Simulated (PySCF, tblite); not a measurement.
# C3H13Ge2N: geometry, infrared bands and NMR shifts

Wanted: the infrared bands and NMR shifts of C3H13Ge2N (`CN(C)[CH2][GeH2][GeH3]`), by calculation.

The runs use tblite 0.8.0 and PySCF 2.14.0, with density-fitted response routines of our own; the level of theory stands in each step. All values are computed, except where a source is named. Atoms are numbered from 0 throughout.

### Step 1. Starting geometry

19 atoms, charge 0, multiplicity 1; geometry from: force field or distance geometry start.

Bonds of the start (Å): C0–N1 1.48, N1–C2 1.45, N1–C3 1.48, C3–Ge4 1.96, Ge4–Ge5 2.38, C0–H6 1.11, C0–H7 1.11, C0–H8 1.11, C2–H9 1.12, C2–H10 1.11, C2–H11 1.12, C3–H12 1.10, C3–H13 1.11, Ge4–H14 1.55, Ge4–H15 1.55, Ge5–H16 1.55, Ge5–H17 1.55, Ge5–H18 1.56.

### Step 2. Relaxing the molecule with GFN2-xTB

The job: settings as JSON, then the geometry in Å.

```
{"job": {"kind": "relax", "xc": "GFN2-xTB", "basis": "xTB"}, "charge": 0, "multiplicity": 1}
C     -1.597100    -0.679400     1.001300
N     -0.842500     0.382700     0.308700
C     -1.709900     1.519100     0.042300
C     -0.253400    -0.121600    -0.946900
Ge     1.373200    -1.146500    -0.567300
Ge     2.783700     0.135500     0.865800
H     -2.009300    -0.289000     1.959700
H     -2.445100    -1.031100     0.378100
H     -0.945000    -1.539600     1.252100
H     -2.537900     1.240600    -0.661500
H     -1.134900     2.356700    -0.400600
H     -2.172800     1.899700     0.983300
H      0.050600     0.714000    -1.586600
H     -0.968900    -0.761500    -1.507100
H      2.108100    -1.416800    -1.906800
H      1.025100    -2.493000     0.116200
H      4.086100    -0.657300     1.166800
H      3.143600     1.471900     0.178000
H      2.036700     0.424900     2.199600
```

On the command line:

```console
$ OMP_NUM_THREADS=1 python probes_run.py task.json out
```

This one command runs all jobs of the session in turn.

The log of the run:

```text
step      E/eV     max force
  0    -538.89605    0.794
  1    -538.97011    0.664
  2    -539.05573    0.551
  3    -539.08169    0.357
  4    -539.10969    0.291
  5    -539.11854    0.198
  6    -539.12718    0.239
  7    -539.13255    0.211
  8    -539.13836    0.143
  9    -539.14177    0.120
 10    -539.14423    0.099
 11    -539.14624    0.126
 12    -539.14798    0.101
 13    -539.14896    0.060
 14    -539.14947    0.054
 15    -539.14983    0.049
 16    -539.15012    0.040
 17    -539.15034    0.035
 18    -539.15052    0.035
 19    -539.15073    0.039
 20    -539.15098    0.049
 21    -539.15125    0.038
 22    -539.15149    0.048
 23    -539.15171    0.043
 24    -539.15196    0.042
 25    -539.15225    0.049
 26    -539.15258    0.053
 27    -539.15290    0.062
 28    -539.15319    0.063
 29    -539.15344    0.054
 30    -539.15366    0.035
 31    -539.15395    0.052
 32    -539.15441    0.072
 33    -539.15512    0.107
 34    -539.15604    0.113
 35    -539.15696    0.075
 36    -539.15770    0.082
 37    -539.15835    0.072
 38    -539.15916    0.112
 39    -539.16018    0.113
 40    -539.16127    0.079
 41    -539.16223    0.082
 42    -539.16311    0.074
 43    -539.16402    0.091
 44    -539.16501    0.073
 45    -539.16617    0.108
 46    -539.16759    0.118
 47    -539.16926    0.127
 48    -539.17030    0.153
 49    -539.17268    0.110
 50    -539.17451    0.091
 51    -539.17748    0.126
 52    -539.17850    0.122
 53    -539.17965    0.057
 54    -539.18019    0.058
 55    -539.18087    0.061
 56    -539.18164    0.089
 57    -539.18267    0.091
 58    -539.18358    0.062
 59    -539.18420    0.057
 60    -539.18456    0.049
 61    -539.18483    0.035
 62    -539.18513    0.042
 63    -539.18546    0.050
 64    -539.18583    0.055
 65    -539.18614    0.045
 66    -539.18638    0.037
 67    -539.18658    0.033
 68    -539.18683    0.040
 69    -539.18724    0.058
 70    -539.18790    0.070
 71    -539.18869    0.061
 72    -539.18932    0.052
 73    -539.18966    0.034
 74    -539.18989    0.035
 75    -539.19016    0.050
 76    -539.19043    0.048
 77    -539.19063    0.033
 78    -539.19076    0.026
 79    -539.19086    0.024
 80    -539.19097    0.029
 81    -539.19107    0.026
 82    -539.19113    0.021
 83    -539.19118    0.019
 84    -539.19126    0.027
 85    -539.19138    0.036
 86    -539.19154    0.036
 87    -539.19169    0.024
 88    -539.19181    0.032
 89    -539.19194    0.033
 90    -539.19214    0.053
 91    -539.19247    0.061
 92    -539.19290    0.051
 93    -539.19333    0.050
 94    -539.19378    0.048
 95    -539.19429    0.074
 96    -539.19483    0.077
 97    -539.19541    0.054
 98    -539.19595    0.055
 99    -539.19646    0.054
100    -539.19691    0.084
101    -539.19704    0.059
102    -539.19745    0.044
103    -539.19759    0.024
104    -539.19773    0.027
105    -539.19781    0.024
106    -539.19793    0.024
107    -539.19806    0.029
108    -539.19828    0.041
109    -539.19858    0.048
110    -539.19899    0.052
111    -539.19947    0.064
112    -539.20006    0.080
113    -539.20084    0.082
114    -539.20178    0.100
115    -539.20268    0.097
116    -539.20332    0.074
117    -539.20348    0.075
118    -539.20387    0.037
119    -539.20401    0.035
120    -539.20424    0.028
121    -539.20435    0.024
122    -539.20449    0.023
123    -539.20459    0.029
124    -539.20472    0.036
125    -539.20488    0.034
126    -539.20507    0.030
127    -539.20522    0.029
128    -539.20531    0.021
129    -539.20537    0.021
130    -539.20542    0.017
131    -539.20549    0.014
132    -539.20555    0.016
133    -539.20560    0.016
134    -539.20564    0.017
135    -539.20569    0.014
136    -539.20574    0.014
137    -539.20578    0.017
138    -539.20581    0.014
139    -539.20583    0.009
```

Step by step: (not every step is listed)

```csv
step,energy from step 0 (eV),largest force (eV/Å)
0,0.0000,0.7938
1,-0.0741,0.6636
2,-0.1597,0.5509
3,-0.1856,0.3569
4,-0.2136,0.2906
5,-0.2225,0.1980
6,-0.2311,0.2385
7,-0.2365,0.2108
8,-0.2423,0.1431
20,-0.2549,0.0485
32,-0.2584,0.0721
44,-0.2690,0.0733
56,-0.2856,0.0894
68,-0.2908,0.0401
80,-0.2949,0.0294
92,-0.2969,0.0513
104,-0.3017,0.0267
116,-0.3073,0.0736
128,-0.3093,0.0210
134,-0.3096,0.0170
135,-0.3096,0.0140
136,-0.3097,0.0144
137,-0.3097,0.0171
138,-0.3098,0.0140
139,-0.3098,0.0094
```

Distances of close pairs at the start and the end, largest changes first:

| bond | before (Å) | after (Å) | change (Å) |
| --- | --- | --- | --- |
| Ge5–H18 | 1.556 | 1.497 | -0.059 |
| Ge5–H17 | 1.545 | 1.494 | -0.052 |
| Ge5–H16 | 1.554 | 1.506 | -0.048 |
| Ge4–H14 | 1.552 | 1.513 | -0.038 |
| Ge4–H15 | 1.550 | 1.515 | -0.035 |
| C0–N1 | 1.476 | 1.448 | -0.028 |
| C3–Ge4 | 1.960 | 1.986 | +0.027 |
| C2–H11 | 1.116 | 1.090 | -0.026 |

The final coordinates are the input of the step that follows.

### Step 3. Vibrational analysis with GFN2-xTB

The job: settings as JSON, then the geometry in Å.

```
{"job": {"kind": "ir", "xc": "GFN2-xTB", "basis": "xTB"}, "charge": 0, "multiplicity": 1}
C     -1.287764    -0.538562     1.088987
N     -0.651023     0.390942     0.179805
C     -1.485743     1.562104    -0.010496
C     -0.335594    -0.269692    -1.080106
Ge     1.352128    -1.260403    -0.739879
Ge     2.280150     0.072766     0.992198
H     -1.442356    -0.052683     2.051596
H     -2.259014    -0.892791     0.710262
H     -0.638244    -1.402999     1.235878
H     -2.460904     1.314922    -0.456941
H     -0.972252     2.269322    -0.660113
H     -1.654704     2.040162     0.954005
H     -0.125777     0.497937    -1.827757
H     -1.174636    -0.870635    -1.457571
H      2.181099    -1.384963    -1.999558
H      1.099924    -2.708962    -0.374424
H      3.747187    -0.155047     1.243416
H      2.174996     1.533153     0.695851
H      1.642725    -0.135321     2.330070
```

The log of the run:

```text
mode    cm-1     km/mol
  1      46.1      0.95
  2      75.3      0.36
  3     115.1      0.54
  4     131.4      0.05
  5     195.0      3.78
  6     231.0      1.16
  7     252.7      1.64
  8     265.8      1.61
  9     319.1     34.70
 10     345.5      6.09
 11     401.3      4.08
 12     422.8      6.53
 13     423.9     43.72
 14     451.0      1.60
 15     558.7     11.49
 16     590.0    513.19
 17     645.4    177.93
 18     777.8    321.57
 19     805.6    219.94
 20     860.9    164.22
 21     874.8    110.95
 22     879.7     44.62
 23     881.7    135.13
 24    1037.7      4.54
 25    1047.5     12.65
 26    1079.7      3.40
 27    1107.8      7.30
 28    1162.1      3.91
 29    1229.9     22.02
 30    1258.3      3.25
 31    1284.9     10.83
 32    1411.7      1.05
 33    1423.6      0.46
 34    1458.5      1.18
 35    1477.4      2.61
 36    1486.5      3.95
 37    1491.8      2.08
 38    1496.6      6.59
 39    1850.5    323.24
 40    1922.2    530.86
 41    1927.1    289.54
 42    2013.3    528.90
 43    2053.1    512.00
 44    2840.3     44.14
 45    2855.1     38.65
 46    2866.3    178.26
 47    2954.7     35.57
 48    2979.7     42.51
 49    3008.2      3.43
 50    3012.9     60.67
 51    3018.3     35.16
```

The strongest bands and the atoms that carry them (share of the mass-weighted mode):

| cm⁻¹ | km/mol | atoms |
| --- | --- | --- |
| 590 | 513.2 | H14 39 %, H15 37 % |
| 778 | 321.6 | H12 18 %, C3 17 %, H14 13 %, H13 12 % |
| 806 | 219.9 | H15 17 %, H17 15 %, H18 14 %, C3 13 % |
| 1850 | 323.2 | H15 59 %, H14 38 % |
| 1922 | 530.9 | H14 58 %, H15 39 % |
| 1927 | 289.5 | H16 67 %, H18 17 %, H17 13 % |
| 2013 | 528.9 | H18 51 %, H16 30 %, H17 16 % |
| 2053 | 512.0 | H17 69 %, H18 28 % |

### Step 4. Nuclear shieldings: PBE0/pcSseg-1

Settings changed since step 3:

```diff
@@ -1,2 +1,2 @@
-{"job": {"kind": "ir", "xc": "GFN2-xTB", "basis": "xTB"}, "charge": 0, "multiplicity": 1}
+{"job": {"kind": "nmr", "xc": "PBE0", "basis": "pcSseg-1"}, "charge": 0, "multiplicity": 1}
 C     -1.287764    -0.538562     1.088987
```

Level: GIAO PBE0/pcSseg-1 NMR shielding, non-relativistic, gas phase.

The log of the run:

```text
coarse grid: 67632 points
cycle   1  E = -4329.5858367029  dE = -9.504e-01  |g| = 1.181e+00  |ddm| = 3.902e+00
cycle   2  E = -4329.5607747403  dE =  2.506e-02  |g| = 1.139e+00  |ddm| = 1.145e+00
cycle   3  E = -4329.6708923241  dE = -1.101e-01  |g| = 1.331e-01  |ddm| = 7.505e-01
cycle   4  E = -4329.6733088089  dE = -2.416e-03  |g| = 5.791e-02  |ddm| = 1.625e-01
cycle   5  E = -4329.6740202698  dE = -7.115e-04  |g| = 8.776e-03  |ddm| = 6.008e-02
cycle   6  E = -4329.6740367564  dE = -1.649e-05  |g| = 1.884e-03  |ddm| = 1.152e-02
cycle   7  E = -4329.6740376150  dE = -8.586e-07  |g| = 6.289e-04  |ddm| = 2.362e-03
final grid: 140528 points
cycle   8  E = -4329.6740150420  dE = -3.077e-08  |g| = 8.001e-04  |ddm| = 2.373e-03
cycle   9  E = -4329.6740149351  dE =  1.069e-07  |g| = 1.078e-03  |ddm| = 1.416e-03
cycle  10  E = -4329.6740151762  dE = -2.411e-07  |g| = 5.525e-05  |ddm| = 8.142e-04
cycle  11  E = -4329.6740151768  dE = -5.693e-10  |g| = 1.282e-05  |ddm| = 5.667e-05
converged SCF energy = -4329.6740151768

GIAO shielding tensors (ppm)
atom      isotropic    diamagn.    paramagn.     s11        s22        s33       span
  0 C      138.657     249.134    -110.476    109.888    125.594    180.491     70.603
  1 N      217.437     322.571    -105.134    191.468    211.928    248.915     57.446
  2 C      135.058     246.355    -111.297    107.443    111.963    185.767     78.324
  3 C      139.625     250.846    -111.221    111.417    121.029    186.430     75.013
  4 Ge    1538.793    2756.522   -1217.729   1401.772   1514.715   1699.890    298.118
  5 Ge    1686.263    2754.961   -1068.698   1664.730   1679.891   1714.166     49.436
  6 H       29.452      31.437      -1.986     25.250     26.745     36.360     11.109
  7 H       30.134      30.810      -0.677     26.949     27.015     36.437      9.488
  8 H       29.332      32.323      -2.991     24.259     30.023     33.714      9.455
  9 H       29.754      29.742       0.012     26.340     26.576     36.344     10.004
 10 H       29.259      30.875      -1.616     24.488     27.246     36.043     11.555
 11 H       29.290      30.354      -1.064     24.850     26.287     36.733     11.883
 12 H       29.576      32.750      -3.174     23.933     29.484     35.310     11.377
 13 H       29.761      31.963      -2.202     25.153     28.825     35.305     10.152
 14 H       27.611      29.533      -1.922     20.735     21.928     40.171     19.436
 15 H       27.497      29.935      -2.438     21.063     22.281     39.146     18.082
 16 H       28.646      28.829      -0.183     21.593     22.188     42.157     20.564
 17 H       28.470      29.880      -1.410     20.871     24.456     40.083     19.212
 18 H       28.556      29.756      -1.199     21.086     24.722     39.861     18.774
```

Wall time 74 s (1 thread of Arm Neoverse N1, shared host); peak memory 0.97 GiB.

Shifts follow as δ = σ(reference) − σ, with reference shieldings (ppm) from runs at the same level and on the same kind of geometry: ¹H TMS 31.72, ¹³C TMS 186.9, ¹⁵N NH3 267.7, ⁷³Ge GeMe4 1331. The references are single molecules in the gas phase, so shifts against H2O, NH3, PH3, H3PO4 or CFCl3 are not on the usual liquid scales and can be off by tens of ppm. Atoms listed in one row are averaged.

| atoms | environment | σ (ppm) | δ (ppm) |
| --- | --- | --- | --- |
| C0, C2 | methyl carbon bonded to N | 136.9 | 50.1 |
| C3 | sp3 CH2 bonded to Ge and N | 139.6 | 47.3 |
| H14, H15 | hydrogen on a germanium bonded to C, Ge | 27.55 | 4.16 |
| H16, H17, H18 | hydrogen on a germanium bonded to Ge | 28.56 | 3.16 |
| H6, H7, H8, H9, H10, H11 | hydrogen on a methyl carbon bonded to N | 29.54 | 2.18 |
| H12, H13 | hydrogen on an sp3 CH2 bonded to Ge and N | 29.67 | 2.05 |
| N1 | amine nitrogen | 217.4 | 50.3 |
| Ge4 | germanium bonded to C, Ge, 2 H | 1539 | -208 |
| Ge5 | germanium bonded to Ge, 3 H | 1686 | -355 |

The run also stored atomic charges by several schemes (e):

```
 atoms  Mulliken    IAO  Hirshfeld  ESP fit
C0, C2     -0.09  -0.30      -0.07    -0.42
    N1     -0.62  -0.24      -0.08     0.03
    C3     -0.27  -0.38      -0.11    -0.22
   Ge4      0.11   0.36       0.24     0.18
   Ge5      0.06   0.21       0.18     0.09
```

Mayer bond orders: C0–N1 0.96, N1–C2 0.97, N1–C3 0.94, C3–Ge4 0.90, Ge4–Ge5 0.91.

### Step 5. Results

```
                                                               quantity                       value
                              strongest single infrared mode (GFN2-xTB)       1922 cm⁻¹, 531 km/mol
                                           zero-point energy (GFN2-xTB)               90.5 kcal/mol
¹³C shifts against TMS (PBE0/pcSseg-1, means over atoms taken as alike)              50.1, 47.3 ppm
 ¹H shifts against TMS (PBE0/pcSseg-1, means over atoms taken as alike)  4.16, 3.16, 2.18, 2.05 ppm
                                 ¹⁵N shifts against NH3 (PBE0/pcSseg-1)                    50.3 ppm
                              ⁷³Ge shifts against GeMe4 (PBE0/pcSseg-1)              -208, -355 ppm
```

In words: Over 139 steps the energy fell by 0.310 eV; of the close pairs, Ge5–H18 changed most, 1.556 to 1.497 Å. All 51 modes are real, so the xTB geometry is a minimum. The strongest single mode, at 1922 cm⁻¹, moves mainly H14 and H15. Unscaled tight-binding wavenumbers are off by several per cent, some by more. Its intensities can rank the bands wrongly. At PBE0/pcSseg-1: The largest span, 298 ppm, is at Ge4, where the paramagnetic term is -1218 ppm. Spin-orbit coupling is left out, which matters for shieldings and couplings at and beside the heavy atoms.
